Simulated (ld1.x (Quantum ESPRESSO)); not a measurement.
# Tb, PAW: a sweep of the rcutus of the f waves, part 3 of 4

One potential is built and tested. Then the rcutus of the f waves is changed, to learn what it costs or gains.

ld1.x (Quantum ESPRESSO) 7.5; first potential PBE, fully relativistic. The steps go on from the part before.

## (5) Changed: rcutus of the f waves (bohr) = 0.98

File Tb.in:

```
 &input
   title='Tb', zed=65., rel=2, dft='PBE', iswitch=3,
   config='[Xe] 4f9 5d0 6s2 6p0', rel_dist='average',
   nld=7, rlderiv=2.85, eminld=-5.0, emaxld=5.0, deld=0.02
 /
 &inputp
   pseudotype=3, lpaw=.true., tm=.true., lloc=-1, rcloc=2.35,
   nlcc=.true., new_core_ps=.true., rcore=0.95,
   which_augfun='PSQ', rmatch_augfun_nc=.true.,
   file_pseudopw='Tb.UPF', file_wfcaegen='ae.wfc', file_wfcncgen='nc.wfc', file_beta='beta', file_chi='chi', file_wfcusgen='us.wfc'
 /
8
5S  1  0   2.00   0.00  1.70  1.85  0.0
6S  2  0   2.00   0.00  1.70  1.85  0.0
5P  2  1   6.00   0.00  2.35  2.60  0.0
6P  3  1   0.00   0.00  2.35  2.60  0.0
5D  3  2   0.00   0.00  1.90  2.60  0.0
5D  3  2   0.00   1.35  1.90  2.60  0.0
4F  4  3   9.00   0.00  0.92  0.98  0.0
4F  4  3   0.00   2.95  0.92  0.98  0.0
 &test
   configts(1)='4f9 5s2 5p6 5d0 6s2 6p0'
 /
```

Run with:

```
$ ld1.x < Tb.in > Tb.out
```

The output, Tb.out (without the banner and most projector matrices):

```text
     Program LD1 v.7.5
 classical turning point too close to mesh           4           3           3
 classical turning point too close to mesh           4           3          -4
 classical turning point too close to mesh           5           2           2
 classical turning point too close to mesh           5           2          -3
     [... all-electron run as in step 2 ...]


     --------------------- Generating PAW atomic setup --------------------

      Generating local potential from pseudized AE potential:
      Matching radius rcloc =   2.3500

      Local pseudo, rcloc= 2.341 Estimated cut-off energy=     4.56 Ry

      Computing core charge for nlcc:

       r > 0.95 : true rho core
      Core charge pseudized with two Bessel functions
      Integrated core pseudo-charge :  20.35

     Fully relativistic calculation: |psi|^2

     Wfc 5S LC norm =  0.99973040 SC norm =  0.00026953 missing  0.00000007
     Speed at rcutus      0.557 a.u.,  v/c =  0.004064,  (v/c)^2 = -0.00001652

     Wfc 6S LC norm =  0.99997432 SC norm =  0.00002385 missing  0.00000183
     Speed at rcutus      0.238 a.u.,  v/c =  0.001736,  (v/c)^2 =  0.00000301

     Wfc 5P LC norm =  0.99979001 SC norm =  0.00020989 missing  0.00000011
     Speed at rcutus      0.303 a.u.,  v/c =  0.002210,  (v/c)^2 = -0.00000488

     Wfc 5P LC norm =  0.99981585 SC norm =  0.00018359 missing  0.00000055
     Speed at rcutus      0.289 a.u.,  v/c =  0.002107,  (v/c)^2 = -0.00000444

     Wfc 6P LC norm =  0.99998712 SC norm =  0.00001212 missing  0.00000076
     Speed at rcutus      0.231 a.u.,  v/c =  0.001683,  (v/c)^2 =  0.00000283

     Wfc 6P LC norm =  0.99998860 SC norm =  0.00000932 missing  0.00000208
     Speed at rcutus      0.176 a.u.,  v/c =  0.001282,  (v/c)^2 =  0.00000164

     Wfc 5D LC norm =  0.99995204 SC norm =  0.00004765 missing  0.00000031
     Speed at rcutus      0.537 a.u.,  v/c =  0.003916,  (v/c)^2 =  0.00001534

     Wfc 5D LC norm =  0.99995659 SC norm =  0.00003846 missing  0.00000496
     Speed at rcutus      0.530 a.u.,  v/c =  0.003867,  (v/c)^2 =  0.00001495

     Wfc 4F LC norm =  0.99946380 SC norm =  0.00053620 missing  0.00000000
     Speed at rcutus      2.800 a.u.,  v/c =  0.020434,  (v/c)^2 =  0.00041756

     Wfc 4F LC norm =  0.99947751 SC norm =  0.00052216 missing  0.00000033
     Speed at rcutus      2.812 a.u.,  v/c =  0.020521,  (v/c)^2 =  0.00042112
      Wfc-us  5S rcutus= 1.869  Estimated cut-off energy=    15.19 Ry
      Wfc-us  6S rcutus= 1.869  Estimated cut-off energy=    28.87 Ry
      Wfc-us  5P rcutus= 2.587  Estimated cut-off energy=    12.93 Ry
      Wfc-us  5P rcutus= 2.587  Estimated cut-off energy=    12.75 Ry
      Wfc-us  6P rcutus= 2.587  Estimated cut-off energy=    24.15 Ry
      Wfc-us  6P rcutus= 2.587  Estimated cut-off energy=    23.61 Ry
      Wfc-us  5D rcutus= 2.587  Estimated cut-off energy=    16.80 Ry
      Wfc-us  5D rcutus= 2.587  Estimated cut-off energy=    16.74 Ry
      Wfc-us  5D rcutus= 2.587  Estimated cut-off energy=    26.52 Ry
      Wfc-us  5D rcutus= 2.587  Estimated cut-off energy=    25.76 Ry
      Wfc-us  4F rcutus= 0.976  Estimated cut-off energy=   164.46 Ry
      Wfc-us  4F rcutus= 0.976  Estimated cut-off energy=   164.33 Ry
      Wfc-us  4F rcutus= 0.976  Estimated cut-off energy=   199.52 Ry
      Wfc-us  4F rcutus= 0.976  Estimated cut-off energy=   196.87 Ry

     Required augmentation: PSQ   radius:    2.600000

     Q pseudized with Bessel functions
     Expected ecutrho=     818.2764 due to l1=  3   l2=  3

     Estimated PAW energy = -731.225344 Ryd

     The PAW screened D coefficients
     3.71684     1.15850     0.00000     0.00000     0.00000     0.00000
     0.00000     0.00000     0.00000     0.00000     0.00000     0.00000
     0.00000     0.00000
     1.15850     0.34193     0.00000     0.00000     0.00000     0.00000
     0.00000     0.00000     0.00000     0.00000     0.00000     0.00000
     0.00000     0.00000
     0.00000     0.00000    -0.90494     0.00000     0.28266     0.00000
     0.00000     0.00000     0.00000     0.00000     0.00000     0.00000
     0.00000     0.00000
     0.00000     0.00000     0.00000    -0.41042     0.00000     0.24419
     0.00000     0.00000     0.00000     0.00000     0.00000     0.00000
     0.00000     0.00000
     0.00000     0.00000     0.28266     0.00000     0.01716     0.00000
     0.00000     0.00000     0.00000     0.00000     0.00000     0.00000
     0.00000     0.00000
     0.00000     0.00000     0.00000     0.24419     0.00000     0.04354
     0.00000     0.00000     0.00000     0.00000     0.00000     0.00000
     0.00000     0.00000
     0.00000     0.00000     0.00000     0.00000     0.00000     0.00000
    -0.05534     0.00000    -0.03280     0.00000     0.00000     0.00000
     0.00000     0.00000
     0.00000     0.00000     0.00000     0.00000     0.00000     0.00000
     0.00000    -0.03769     0.00000    -0.02122     0.00000     0.00000
     0.00000     0.00000
     0.00000     0.00000     0.00000     0.00000     0.00000     0.00000
    -0.03280     0.00000    -0.06263     0.00000     0.00000     0.00000
     0.00000     0.00000
     0.00000     0.00000     0.00000     0.00000     0.00000     0.00000
     0.00000    -0.02122     0.00000    -0.03219     0.00000     0.00000
     0.00000     0.00000
     0.00000     0.00000     0.00000     0.00000     0.00000     0.00000
     0.00000     0.00000     0.00000     0.00000   -10.99895     0.00000
    -5.71205     0.00000
     0.00000     0.00000     0.00000     0.00000     0.00000     0.00000
     0.00000     0.00000     0.00000     0.00000     0.00000   -10.84118
     0.00000    -5.69735
     0.00000     0.00000     0.00000     0.00000     0.00000     0.00000
     0.00000     0.00000     0.00000     0.00000    -5.71205     0.00000
    -3.54369     0.00000
     0.00000     0.00000     0.00000     0.00000     0.00000     0.00000
     0.00000     0.00000     0.00000     0.00000     0.00000    -5.69735
     0.00000    -3.53500

     The PAW descreened D coefficients (US)
    -1.46764    -0.57305     0.00000     0.00000     0.00000     0.00000
     0.00000     0.00000     0.00000     0.00000     0.00000     0.00000
     0.00000     0.00000
    -0.57305    -0.17603     0.00000     0.00000     0.00000     0.00000
     0.00000     0.00000     0.00000     0.00000     0.00000     0.00000
     0.00000     0.00000
     0.00000     0.00000     2.27474     0.00000    -0.53813     0.00000
     0.00000     0.00000     0.00000     0.00000     0.00000     0.00000
     0.00000     0.00000
     0.00000     0.00000     0.00000     1.26906     0.00000    -0.31667
     0.00000     0.00000     0.00000     0.00000     0.00000     0.00000
     0.00000     0.00000
     0.00000     0.00000    -0.53813     0.00000    -1.31235     0.00000
     0.00000     0.00000     0.00000     0.00000     0.00000     0.00000
     0.00000     0.00000
     0.00000     0.00000     0.00000    -0.31667     0.00000    -0.72574
     0.00000     0.00000     0.00000     0.00000     0.00000     0.00000
     0.00000     0.00000
     0.00000     0.00000     0.00000     0.00000     0.00000     0.00000
    -0.31112     0.00000     0.23410     0.00000     0.00000     0.00000
     0.00000     0.00000
     0.00000     0.00000     0.00000     0.00000     0.00000     0.00000
     0.00000    -0.79858     0.00000     0.19478     0.00000     0.00000
     0.00000     0.00000
     0.00000     0.00000     0.00000     0.00000     0.00000     0.00000
     0.23410     0.00000    -0.05987     0.00000     0.00000     0.00000
     0.00000     0.00000
     0.00000     0.00000     0.00000     0.00000     0.00000     0.00000
     0.00000     0.19478     0.00000    -0.02911     0.00000     0.00000
     0.00000     0.00000
     0.00000     0.00000     0.00000     0.00000     0.00000     0.00000
     0.00000     0.00000     0.00000     0.00000    -7.24999     0.00000
    -3.19448     0.00000
     0.00000     0.00000     0.00000     0.00000     0.00000     0.00000
     0.00000     0.00000     0.00000     0.00000     0.00000    -7.12738
     0.00000    -3.15046
     0.00000     0.00000     0.00000     0.00000     0.00000     0.00000
     0.00000     0.00000     0.00000     0.00000    -3.19448     0.00000
    -1.68620     0.00000
     0.00000     0.00000     0.00000     0.00000     0.00000     0.00000
     0.00000     0.00000     0.00000     0.00000     0.00000    -3.15046
     0.00000    -1.78844

     ------------------- End of pseudopotential generation -------------------

 classical turning point too close to mesh           4           3           3
 classical turning point too close to mesh           4           3          -4
 classical turning point too close to mesh           5           2           2
 classical turning point too close to mesh           5           2          -3
     [... all-electron run as in step 2 ...]


     Computing logarithmic derivative in   2.84164
     Computing logarithmic derivative in   2.84164
     Computing the partial wave expansion
     R is outside the sphere for l=    0 j= 0.50
     R is outside the sphere for l=    0 j= 0.50
     R is outside the sphere for l=    1 j= 0.50
     R is outside the sphere for l=    1 j= 0.50
     R is outside the sphere for l=    1 j= 1.50
     R is outside the sphere for l=    1 j= 1.50
     R is outside the sphere for l=    2 j= 1.50
     R is outside the sphere for l=    2 j= 1.50
     R is outside the sphere for l=    2 j= 2.50
     R is outside the sphere for l=    2 j= 2.50
     R is outside the sphere for l=    3 j= 2.50
     R is outside the sphere for l=    3 j= 2.50
     R is outside the sphere for l=    3 j= 3.50
     R is outside the sphere for l=    3 j= 3.50

     ---------------------- Testing the pseudopotential ----------------------

     Tb
     dirac relativistic calculation

     atomic number is 65.00   valence charge is 19.00
     dft = SLA  PW   PBX  PBC   lsd =0 sic =0 latt =0  beta=0.20 tr2=1.0E-14
     mesh =1263 r(mesh) =  99.54529 xmin = -7.00 dx = 0.01250

     n l  j  nl             e AE (Ry)       e PS (Ry)    De AE-PS (Ry)
     4 3 2.5 4F   1( 3.86)       -0.25484       -0.25484        0.00000
     4 3 3.5 4F   1( 5.14)       -0.19722       -0.19722        0.00000
     1 0 0.5 5S   1( 2.00)       -3.48407       -3.48407        0.00000
     2 1 0.5 5P   1( 2.00)       -2.05184       -2.05184        0.00000
     2 1 1.5 5P   1( 4.00)       -1.73082       -1.73082        0.00000
     3 2 1.5 5D   1( 0.00)       -0.10417       -0.10417       -0.00000
     3 2 2.5 5D   1( 0.00)       -0.09050       -0.09050        0.00000
     2 0 0.5 6S   1( 2.00)       -0.27237       -0.27237        0.00000
     3 1 0.5 6P   1( 0.00)       -0.09705       -0.09705       -0.00000
     3 1 1.5 6P   1( 0.00)       -0.08189       -0.08189        0.00000

     eps = 3.6E-16  iter =  4

     Etot =  -23437.751524 Ry,  -11718.875762 Ha, -318886.854733 eV
     Etotps =  -731.225341 Ry,    -365.612671 Ha,   -9948.827594 eV

     Ekin =     496.298540 Ry,     248.149270 Ha,    6752.485639 eV
     Encl =    -957.469603 Ry,    -478.734802 Ha,  -13027.037599 eV
     Ehrt =     244.421723 Ry,     122.210861 Ha,    3325.526954 eV
     Ecxc =    -514.476001 Ry,    -257.238001 Ha,   -6999.802589 eV
     (Ecc =     -65.954772 Ry,     -32.977386 Ha,    -897.360384 eV)

     ---------------------- End of pseudopotential test ----------------------
```

Run time: 3.8 s. Hardware: 1 thread, shared host. (Generation and the later configuration tests together.)

The test run was repeated on this file; only its results are given.

Energies count from the reference configuration 4f9 5s2 5p6 5d0 6s2 6p0; the error is all-electron less pseudo. A star marks tests that logged a warning.

```csv
valence configuration,charge,ΔE all-electron (eV),error AE − PS (meV)
4f9 5s2 5p6 5d0 6s1 6p0,+1,6.166,-0.2
4f9 5s2 5p6 5d0 6s0 6p0,+2,17.690,-1.5
4f8 5s2 5p6 5d0 6s0 6p0 *,+3,42.915,-578
4f9 5s1 5p6 5d0 6s2 6p0,+1,53.175,-128
4f9 5s2 5p5 5d0 6s2 6p0,+1,30.223,-38
4f8 5s2 5p6 5d1 6s1 6p0,+1,10.782,-380
4f8 5s2 5p6 5d1 6s2 6p0,0,4.039,-389
```


(Part 3 of 4 ends here.)
